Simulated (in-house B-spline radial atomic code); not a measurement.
# Ts²⁺: a fraction of an electron moved 7p → 7d

How does the revTPSS energy of Ts²⁺ change when part of an electron is moved 7p → 7d?

Method: scalar-relativistic (spin-free one-electron X2C) revTPSS, spin-polarised, spherical fractional occupations, Fermi nucleus, basis-set limit. Code: in-house B-spline radial atomic code version 1.

## (1) The atom as given

* element: tennessine (Z = 117)
* charge: +2
* electrons: 115
* configuration: [Rn] 5f14 6d10 7s2 7p3
* Hamiltonian: scalar-relativistic (X2C)
* nucleus: Fermi, rms radius 6.129 fm

Outer shells as boxes (Hund's rule):

[Rn] 5f14 6d10 7s2 7p3
```
[Rn] core
5f [↑↓][↑↓][↑↓][↑↓][↑↓][↑↓][↑↓]
6d [↑↓][↑↓][↑↓][↑↓][↑↓]
7s [↑↓]
7p [↑ ][↑ ][↑ ]
```

Where spins are not typed, each open shell is filled with up spins first.

## (2) The start, at fraction 0

Input settings:

```ini
Z = 117
electrons = 115.0
configuration = [Rn] 5f14 6d10 7s2 7p3
hamiltonian = x2c
method = revtpss,revtpss
spin_polarised = True
nucleus = fermi
rms_radius = 6.128898200322215
mass_number = 294
atomic_mass = 294.21084
speed_of_light = 137.035999084
```

Main fields of the result record, rounded:

```text
{
  "status": "converged",
  "scf [iteration, energy, orbital gradient]": [
    [1, -53041.4518239, 0.174],
    [2, -53041.4596266, 0.00257],
    [3, -53041.4596992, 0.000931],
    [4, -53041.4597008, 0.000453],
    [5, -53041.4597011, 7.41e-05],
    [6, -53041.4597012, 4.71e-05],
    [7, -53041.4597012, 3.13e-05],
    [8, -53041.4597012, 8.1e-06],
    [9, -53041.4597012, 3.5e-06],
    [10, -53041.4597012, 2.05e-06],
    [11, -53041.4597012, 2.82e-07]
  ],
  "energy [hartree]": {"total": -53041.4597012, "kinetic": 79919.8845107, "nuclear": -150794.182448, "coulomb": 18615.5286737, "xc": -782.690437223},
  "orbitals [hartree, bohr; first row names the columns]": [
    ["name", "occ", "eps", "<r>", "<r^2>", "<1/r>", "r_max"],
    ["1s up", 1.0, -7931.0395, 0.0078908, 9.6966e-05, 270.84, 0.0034657],
    ["1s down", 1.0, -7931.0378, 0.0078908, 9.6966e-05, 270.84, 0.0034657],
    ["2s up", 1.0, -1650.8438, 0.036407, 0.0016512, 68.985, 0.030968],
    ["2s down", 1.0, -1650.843, 0.036407, 0.0016512, 68.985, 0.030968],
    ["2p up", 3.0, -1222.4145, 0.037835, 0.0017869, 35.261, 0.028557],
    ["2p down", 3.0, -1222.4132, 0.037835, 0.0017869, 35.261, 0.028557],
    ["3s up", 1.0, -448.24981, 0.09826, 0.011245, 22.536, 0.091678],
    ["3s down", 1.0, -448.24878, 0.09826, 0.011245, 22.536, 0.091678],
    ["3p up", 3.0, -334.50023, 0.10838, 0.013786, 13.865, 0.10048],
    ["3p down", 3.0, -334.49923, 0.10838, 0.013786, 13.865, 0.10048],
    ["3d up", 5.0, -262.27665, 0.10241, 0.012259, 11.703, 0.084582],
    ["3d down", 5.0, -262.27581, 0.10241, 0.012259, 11.703, 0.084583],
    ["4s up", 1.0, -131.86999, 0.21127, 0.05067, 9.1308, 0.2041],
    ["4s down", 1.0, -131.86889, 0.21127, 0.05067, 9.1308, 0.2041],
    ["4p up", 3.0, -94.963416, 0.23872, 0.06496, 6.2635, 0.22993],
    ["4p down", 3.0, -94.962335, 0.23872, 0.064959, 6.2635, 0.22993],
    ["4d up", 5.0, -68.026, 0.2499, 0.071853, 5.3577, 0.23561],
    ["4d down", 5.0, -68.024799, 0.2499, 0.071852, 5.3577, 0.23561],
    ["5s up", 1.0, -36.539218, 0.41516, 0.1931, 4.0906, 0.40476],
    ["5s down", 1.0, -36.537136, 0.41517, 0.19311, 4.0905, 0.40476],
    ["5p up", 3.0, -24.049232, 0.48117, 0.26004, 2.986, 0.46506],
    ["5p down", 3.0, -24.047627, 0.48116, 0.26002, 2.986, 0.46507],
    ["4f up", 7.0, -45.537516, 0.23648, 0.064318, 4.9386, 0.19756],
    ["4f down", 7.0, -45.536286, 0.23648, 0.064317, 4.9386, 0.19756],
    ["5d up", 5.0, -14.189083, 0.54493, 0.33612, 2.4874, 0.51494],
    ["5d down", 5.0, -14.186666, 0.54487, 0.33604, 2.4877, 0.51492],
    ["6s up", 1.0, -8.1466024, 0.82534, 0.75819, 1.8171, 0.78705],
    ["6s down", 1.0, -8.1403083, 0.82564, 0.75881, 1.8165, 0.78709],
    ["6p up", 3.0, -4.5299254, 1.0162, 1.153, 1.3261, 0.94666],
    ["6p down", 3.0, -4.5263988, 1.0158, 1.1514, 1.3258, 0.94725],
    ["5f up", 7.0, -5.7558724, 0.62666, 0.45323, 2.0654, 0.55677],
    ["5f down", 7.0, -5.75194, 0.62655, 0.45308, 2.0658, 0.55668],
    ["6d up", 5.0, -1.7831133, 1.353, 2.0756, 0.96155, 1.1827],
    ["6d down", 5.0, -1.7653392, 1.3372, 2.0222, 0.97179, 1.1791],
    ["7s up", 1.0, -1.5405457, 1.857, 3.8403, 0.72003, 1.6846],
    ["7s down", 1.0, -1.4774328, 1.8276, 3.7272, 0.73767, 1.6621],
    ["7p up", 3.0, -0.82788025, 2.5083, 7.019, 0.5023, 2.2385]
  ],
  "sum_r [bohr^k]": {"-1": 1419.178, "1": 60.19793, "2": 71.5474}
}
```

Wall time 0.47 s (1 thread, shared host).

Meta-GGA runs start from a PBE run whose iterations are not counted.

## (3) 0.125 electron moved 7p → 7d

Settings: those of step 2 with these lines changed.

```diff
@@ -2,3 +2,3 @@
 electrons = 115.0
-configuration = [Rn] 5f14 6d10 7s2 7p3
+configuration = [Rn] 5f14 6d10 7s2 7p2.875 7d0.125
 hamiltonian = x2c
```

Main fields:

```text
{
  "status": "converged",
  "scf [iteration, energy, orbital gradient]": [
    [1, -53041.3915543, 0.174],
    [2, -53041.3993351, 0.00257],
    [3, -53041.3994075, 0.000931],
    [4, -53041.3994091, 0.000453],
    [5, -53041.3994094, 7.41e-05],
    [6, -53041.3994094, 4.71e-05],
    [7, -53041.3994095, 3.13e-05],
    [8, -53041.3994095, 8.02e-06],
    [9, -53041.3994095, 3.5e-06],
    [10, -53041.3994095, 2.04e-06],
    [11, -53041.3994095, 2.78e-07]
  ],
  "energy [hartree]": {"total": -53041.3994095, "kinetic": 79919.8083412, "nuclear": -150792.419885, "coulomb": 18613.8779085, "xc": -782.66577439},
  "orbitals [hartree, bohr; first row names the columns]": [
    ["name", "occ", "eps", "<r>"],
    ["1s up", 1.0, -7931.0545, 0.0078908],
    ["1s down", 1.0, -7931.0529, 0.0078908],
    ["2s up", 1.0, -1650.8585, 0.036407],
    ["2s down", 1.0, -1650.8577, 0.036407],
    ["2p up", 3.0, -1222.4292, 0.037835],
    ["2p down", 3.0, -1222.4279, 0.037835],
    ["3s up", 1.0, -448.26437, 0.09826],
    ["3s down", 1.0, -448.26337, 0.09826],
    ["3p up", 3.0, -334.51479, 0.10838],
    ["3p down", 3.0, -334.51382, 0.10838],
    ["3d up", 5.0, -262.2912, 0.10241],
    ["3d down", 5.0, -262.29037, 0.10241],
    ["4s up", 1.0, -131.88454, 0.21127],
    ["4s down", 1.0, -131.88345, 0.21127],
    ["4p up", 3.0, -94.977959, 0.23872],
    ["4p down", 3.0, -94.976901, 0.23872],
    ["4d up", 5.0, -68.040533, 0.2499],
    ["4d down", 5.0, -68.039355, 0.2499],
    ["5s up", 1.0, -36.553714, 0.41516],
    ["5s down", 1.0, -36.551663, 0.41517],
    ["5p up", 3.0, -24.063719, 0.48117],
    ["5p down", 3.0, -24.062137, 0.48116],
    ["4f up", 7.0, -45.552048, 0.23648],
    ["4f down", 7.0, -45.550843, 0.23648],
    ["5d up", 5.0, -14.203519, 0.54493],
    ["5d down", 5.0, -14.201158, 0.54487],
    ["6s up", 1.0, -8.1608581, 0.82535],
    ["6s down", 1.0, -8.1546748, 0.82564],
    ["6p up", 3.0, -4.5443193, 1.0162],
    ["6p down", 3.0, -4.5407121, 1.0158],
    ["5f up", 7.0, -5.770248, 0.62665],
    ["5f down", 7.0, -5.7664012, 0.62655],
    ["6d up", 5.0, -1.7968837, 1.3521],
    ["6d down", 5.0, -1.7794514, 1.3368],
    ["7s up", 1.0, -1.5519233, 1.8546],
    ["7s down", 1.0, -1.4904606, 1.8255],
    ["7p up", 2.875, -0.83653812, 2.5042],
    ["7d up", 0.125, -0.3530631, 4.0253]
  ],
  "sum_r [bohr^k]": {"-1": 1419.163, "1": 60.36454, "2": 72.84594},
  "energy_minus_base [hartree]": 0.0602917119
}
```

Wall time 0.48 s (1 thread, shared host).

energy_minus_base is the energy less that of the reference run.

## (4) 0.25 electron moved 7p → 7d

Settings: those of step 3 with these lines changed.

```diff
@@ -2,3 +2,3 @@
 electrons = 115.0
-configuration = [Rn] 5f14 6d10 7s2 7p2.875 7d0.125
+configuration = [Rn] 5f14 6d10 7s2 7p2.75 7d0.25
 hamiltonian = x2c
```

Main fields:

```text
{
  "status": "converged",
  "scf [iteration, energy, orbital gradient]": [
    [1, -53041.3309822, 0.174],
    [2, -53041.3387357, 0.00257],
    [3, -53041.338808, 0.000931],
    [4, -53041.3388096, 0.000453],
    [5, -53041.3388098, 7.41e-05],
    [6, -53041.3388099, 4.71e-05],
    [7, -53041.3388099, 3.12e-05],
    [8, -53041.3388099, 7.91e-06],
    [9, -53041.3388099, 3.48e-06],
    [10, -53041.3388099, 2.03e-06],
    [11, -53041.3388099, 2.72e-07]
  ],
  "energy [hartree]": {"total": -53041.3388099, "kinetic": 79919.7311692, "nuclear": -150790.676413, "coulomb": 18612.2481576, "xc": -782.641723558},
  "orbitals [hartree, bohr; first row names the columns]": [
    ["name", "occ", "eps", "<r>"],
    ["1s up", 1.0, -7931.0694, 0.0078908],
    ["1s down", 1.0, -7931.0678, 0.0078908],
    ["2s up", 1.0, -1650.873, 0.036407],
    ["2s down", 1.0, -1650.8722, 0.036407],
    ["2p up", 3.0, -1222.4437, 0.037835],
    ["2p down", 3.0, -1222.4425, 0.037835],
    ["3s up", 1.0, -448.27875, 0.09826],
    ["3s down", 1.0, -448.27778, 0.09826],
    ["3p up", 3.0, -334.52918, 0.10838],
    ["3p down", 3.0, -334.52824, 0.10838],
    ["3d up", 5.0, -262.30557, 0.10241],
    ["3d down", 5.0, -262.30475, 0.10241],
    ["4s up", 1.0, -131.89891, 0.21127],
    ["4s down", 1.0, -131.89785, 0.21127],
    ["4p up", 3.0, -94.992326, 0.23872],
    ["4p down", 3.0, -94.991291, 0.23872],
    ["4d up", 5.0, -68.054891, 0.2499],
    ["4d down", 5.0, -68.053736, 0.2499],
    ["5s up", 1.0, -36.568033, 0.41516],
    ["5s down", 1.0, -36.566014, 0.41517],
    ["5p up", 3.0, -24.07803, 0.48117],
    ["5p down", 3.0, -24.076472, 0.48116],
    ["4f up", 7.0, -45.566405, 0.23648],
    ["4f down", 7.0, -45.565224, 0.23648],
    ["5d up", 5.0, -14.217778, 0.54492],
    ["5d down", 5.0, -14.215473, 0.54487],
    ["6s up", 1.0, -8.1749359, 0.82536],
    ["6s down", 1.0, -8.1688639, 0.82563],
    ["6p up", 3.0, -4.5585374, 1.0162],
    ["6p down", 3.0, -4.554848, 1.0158],
    ["5f up", 7.0, -5.7844461, 0.62665],
    ["5f down", 7.0, -5.7806859, 0.62654],
    ["6d up", 5.0, -1.8104625, 1.3512],
    ["6d down", 5.0, -1.7933843, 1.3364],
    ["7s up", 1.0, -1.5630679, 1.8523],
    ["7s down", 1.0, -1.5033068, 1.8234],
    ["7p up", 2.75, -0.8450135, 2.5004],
    ["7d up", 0.25, -0.35891918, 3.9993]
  ],
  "sum_r [bohr^k]": {"-1": 1419.148, "1": 60.52634, "2": 74.09449},
  "energy_minus_base [hartree]": 0.120891273
}
```

Wall time 0.48 s (1 thread, shared host).

## (5) 0.375 electron moved 7p → 7d

Settings: those of step 4 with these lines changed.

```diff
@@ -2,3 +2,3 @@
 electrons = 115.0
-configuration = [Rn] 5f14 6d10 7s2 7p2.75 7d0.25
+configuration = [Rn] 5f14 6d10 7s2 7p2.625 7d0.375
 hamiltonian = x2c
```

Main fields:

```text
{
  "status": "converged",
  "scf [iteration, energy, orbital gradient]": [
    [1, -53041.2700986, 0.174],
    [2, -53041.2778253, 0.00257],
    [3, -53041.2778975, 0.000931],
    [4, -53041.277899, 0.000453],
    [5, -53041.2778993, 7.41e-05],
    [6, -53041.2778993, 4.71e-05],
    [7, -53041.2778993, 3.12e-05],
    [8, -53041.2778993, 7.79e-06],
    [9, -53041.2778993, 3.47e-06],
    [10, -53041.2778993, 2.02e-06],
    [11, -53041.2778993, 2.59e-07]
  ],
  "energy [hartree]": {"total": -53041.2778993, "kinetic": 79919.6530041, "nuclear": -150788.952528, "coulomb": 18610.6398859, "xc": -782.618261364},
  "orbitals [hartree, bohr; first row names the columns]": [
    ["name", "occ", "eps", "<r>"],
    ["1s up", 1.0, -7931.0841, 0.0078908],
    ["1s down", 1.0, -7931.0826, 0.0078907],
    ["2s up", 1.0, -1650.8873, 0.036407],
    ["2s down", 1.0, -1650.8866, 0.036407],
    ["2p up", 3.0, -1222.458, 0.037835],
    ["2p down", 3.0, -1222.4568, 0.037835],
    ["3s up", 1.0, -448.29296, 0.09826],
    ["3s down", 1.0, -448.29201, 0.09826],
    ["3p up", 3.0, -334.54339, 0.10838],
    ["3p down", 3.0, -334.54247, 0.10838],
    ["3d up", 5.0, -262.31976, 0.10241],
    ["3d down", 5.0, -262.31895, 0.10241],
    ["4s up", 1.0, -131.91311, 0.21127],
    ["4s down", 1.0, -131.91206, 0.21127],
    ["4p up", 3.0, -95.006513, 0.23872],
    ["4p down", 3.0, -95.005502, 0.23872],
    ["4d up", 5.0, -68.069068, 0.2499],
    ["4d down", 5.0, -68.067936, 0.2499],
    ["5s up", 1.0, -36.582173, 0.41516],
    ["5s down", 1.0, -36.580184, 0.41517],
    ["5p up", 3.0, -24.092161, 0.48117],
    ["5p down", 3.0, -24.090626, 0.48116],
    ["4f up", 7.0, -45.580581, 0.23648],
    ["4f down", 7.0, -45.579425, 0.23648],
    ["5d up", 5.0, -14.231856, 0.54492],
    ["5d down", 5.0, -14.229609, 0.54487],
    ["6s up", 1.0, -8.1888315, 0.82538],
    ["6s down", 1.0, -8.1828715, 0.82563],
    ["6p up", 3.0, -4.5725753, 1.0162],
    ["6p down", 3.0, -4.5688023, 1.0158],
    ["5f up", 7.0, -5.7984625, 0.62664],
    ["5f down", 7.0, -5.7947899, 0.62654],
    ["6d up", 5.0, -1.823844, 1.3503],
    ["6d down", 5.0, -1.8071338, 1.336],
    ["7s up", 1.0, -1.5739684, 1.8499],
    ["7s down", 1.0, -1.5159659, 1.8213],
    ["7p up", 2.625, -0.85328914, 2.497],
    ["7d up", 0.375, -0.36487992, 3.9706]
  ],
  "sum_r [bohr^k]": {"-1": 1419.133, "1": 60.68284, "2": 75.28566},
  "energy_minus_base [hartree]": 0.181801845
}
```

Run time: 0.48 s. Hardware: 1 thread, shared host.

## (6) 0.5 electron moved 7p → 7d

Settings: those of step 5 with these lines changed.

```diff
@@ -2,3 +2,3 @@
 electrons = 115.0
-configuration = [Rn] 5f14 6d10 7s2 7p2.625 7d0.375
+configuration = [Rn] 5f14 6d10 7s2 7p2.5 7d0.5
 hamiltonian = x2c
```

Main fields:

```text
{
  "status": "converged",
  "scf [iteration, energy, orbital gradient]": [
    [1, -53041.2089463, 0.174],
    [2, -53041.2166499, 0.00257],
    [3, -53041.216722, 0.000931],
    [4, -53041.2167235, 0.000453],
    [5, -53041.2167237, 7.41e-05],
    [6, -53041.2167238, 4.71e-05],
    [7, -53041.2167238, 3.11e-05],
    [8, -53041.2167238, 7.68e-06],
    [9, -53041.2167238, 3.46e-06],
    [10, -53041.2167238, 2.01e-06],
    [11, -53041.2167238, 2.43e-07]
  ],
  "energy [hartree]": {"total": -53041.2167238, "kinetic": 79919.5740296, "nuclear": -150787.245272, "coulomb": 18609.0499169, "xc": -782.595398001},
  "orbitals [hartree, bohr; first row names the columns]": [
    ["name", "occ", "eps", "<r>"],
    ["1s up", 1.0, -7931.0987, 0.0078908],
    ["1s down", 1.0, -7931.0972, 0.0078907],
    ["2s up", 1.0, -1650.9015, 0.036407],
    ["2s down", 1.0, -1650.9007, 0.036407],
    ["2p up", 3.0, -1222.4721, 0.037835],
    ["2p down", 3.0, -1222.471, 0.037835],
    ["3s up", 1.0, -448.30701, 0.09826],
    ["3s down", 1.0, -448.30609, 0.09826],
    ["3p up", 3.0, -334.55744, 0.10838],
    ["3p down", 3.0, -334.55655, 0.10838],
    ["3d up", 5.0, -262.3338, 0.10241],
    ["3d down", 5.0, -262.333, 0.10241],
    ["4s up", 1.0, -131.92714, 0.21127],
    ["4s down", 1.0, -131.92612, 0.21127],
    ["4p up", 3.0, -95.020548, 0.23872],
    ["4p down", 3.0, -95.01956, 0.23872],
    ["4d up", 5.0, -68.083092, 0.2499],
    ["4d down", 5.0, -68.081984, 0.2499],
    ["5s up", 1.0, -36.59616, 0.41516],
    ["5s down", 1.0, -36.594202, 0.41517],
    ["5p up", 3.0, -24.106139, 0.48117],
    ["5p down", 3.0, -24.104628, 0.48116],
    ["4f up", 7.0, -45.594605, 0.23648],
    ["4f down", 7.0, -45.593474, 0.23648],
    ["5d up", 5.0, -14.245781, 0.54492],
    ["5d down", 5.0, -14.243591, 0.54486],
    ["6s up", 1.0, -8.2025722, 0.82539],
    ["6s down", 1.0, -8.1967251, 0.82562],
    ["6p up", 3.0, -4.5864591, 1.0162],
    ["6p down", 3.0, -4.5826025, 1.0158],
    ["5f up", 7.0, -5.8123246, 0.62664],
    ["5f down", 7.0, -5.8087408, 0.62653],
    ["6d up", 5.0, -1.8370548, 1.3494],
    ["6d down", 5.0, -1.8207265, 1.3355],
    ["7s up", 1.0, -1.5846513, 1.8475],
    ["7s down", 1.0, -1.5284644, 1.8193],
    ["7p up", 2.5, -0.86137001, 2.494],
    ["7d up", 0.5, -0.37103178, 3.9434]
  ],
  "sum_r [bohr^k]": {"-1": 1419.119, "1": 60.83472, "2": 76.42656},
  "energy_minus_base [hartree]": 0.2429774
}
```

Run time: 0.47 s. Hardware: 1 thread, shared host.

## (7) 0.625 electron moved 7p → 7d

Settings: those of step 6 with these lines changed.

```diff
@@ -2,3 +2,3 @@
 electrons = 115.0
-configuration = [Rn] 5f14 6d10 7s2 7p2.5 7d0.5
+configuration = [Rn] 5f14 6d10 7s2 7p2.375 7d0.625
 hamiltonian = x2c
```

Main fields:

```text
{
  "status": "converged",
  "scf [iteration, energy, orbital gradient]": [
    [1, -53041.1475688, 0.174],
    [2, -53041.1552549, 0.00257],
    [3, -53041.1553269, 0.000931],
    [4, -53041.1553284, 0.000453],
    [5, -53041.1553286, 7.41e-05],
    [6, -53041.1553286, 4.71e-05],
    [7, -53041.1553286, 3.11e-05],
    [8, -53041.1553286, 7.56e-06],
    [9, -53041.1553286, 3.45e-06],
    [10, -53041.1553286, 2e-06],
    [11, -53041.1553286, 2.29e-07]
  ],
  "energy [hartree]": {"total": -53041.1553286, "kinetic": 79919.4943976, "nuclear": -150785.552482, "coulomb": 18607.47591, "xc": -782.57315399},
  "orbitals [hartree, bohr; first row names the columns]": [
    ["name", "occ", "eps", "<r>"],
    ["1s up", 1.0, -7931.1131, 0.0078908],
    ["1s down", 1.0, -7931.1118, 0.0078907],
    ["2s up", 1.0, -1650.9155, 0.036407],
    ["2s down", 1.0, -1650.9148, 0.036407],
    ["2p up", 3.0, -1222.4862, 0.037835],
    ["2p down", 3.0, -1222.485, 0.037835],
    ["3s up", 1.0, -448.32093, 0.09826],
    ["3s down", 1.0, -448.32004, 0.09826],
    ["3p up", 3.0, -334.57136, 0.10838],
    ["3p down", 3.0, -334.5705, 0.10838],
    ["3d up", 5.0, -262.3477, 0.10241],
    ["3d down", 5.0, -262.34692, 0.10241],
    ["4s up", 1.0, -131.94105, 0.21127],
    ["4s down", 1.0, -131.94004, 0.21127],
    ["4p up", 3.0, -95.03445, 0.23872],
    ["4p down", 3.0, -95.033486, 0.23872],
    ["4d up", 5.0, -68.096984, 0.2499],
    ["4d down", 5.0, -68.0959, 0.2499],
    ["5s up", 1.0, -36.610015, 0.41516],
    ["5s down", 1.0, -36.608087, 0.41517],
    ["5p up", 3.0, -24.119985, 0.48116],
    ["5p down", 3.0, -24.118497, 0.48116],
    ["4f up", 7.0, -45.608497, 0.23648],
    ["4f down", 7.0, -45.60739, 0.23648],
    ["5d up", 5.0, -14.259573, 0.54491],
    ["5d down", 5.0, -14.257441, 0.54486],
    ["6s up", 1.0, -8.2161781, 0.8254],
    ["6s down", 1.0, -8.2104449, 0.82562],
    ["6p up", 3.0, -4.6002079, 1.0162],
    ["6p down", 3.0, -4.5962685, 1.0158],
    ["5f up", 7.0, -5.8260528, 0.62663],
    ["5f down", 7.0, -5.8225588, 0.62653],
    ["6d up", 5.0, -1.8501138, 1.3485],
    ["6d down", 5.0, -1.8341822, 1.3351],
    ["7s up", 1.0, -1.5951362, 1.8452],
    ["7s down", 1.0, -1.5408216, 1.8173],
    ["7p up", 2.375, -0.86925972, 2.4913],
    ["7d up", 0.625, -0.377327, 3.9184]
  ],
  "sum_r [bohr^k]": {"-1": 1419.104, "1": 60.98257, "2": 77.52362},
  "energy_minus_base [hartree]": 0.30437255
}
```

Wall time 0.48 s (1 thread, shared host).

(Continued in part 2 of 2.)
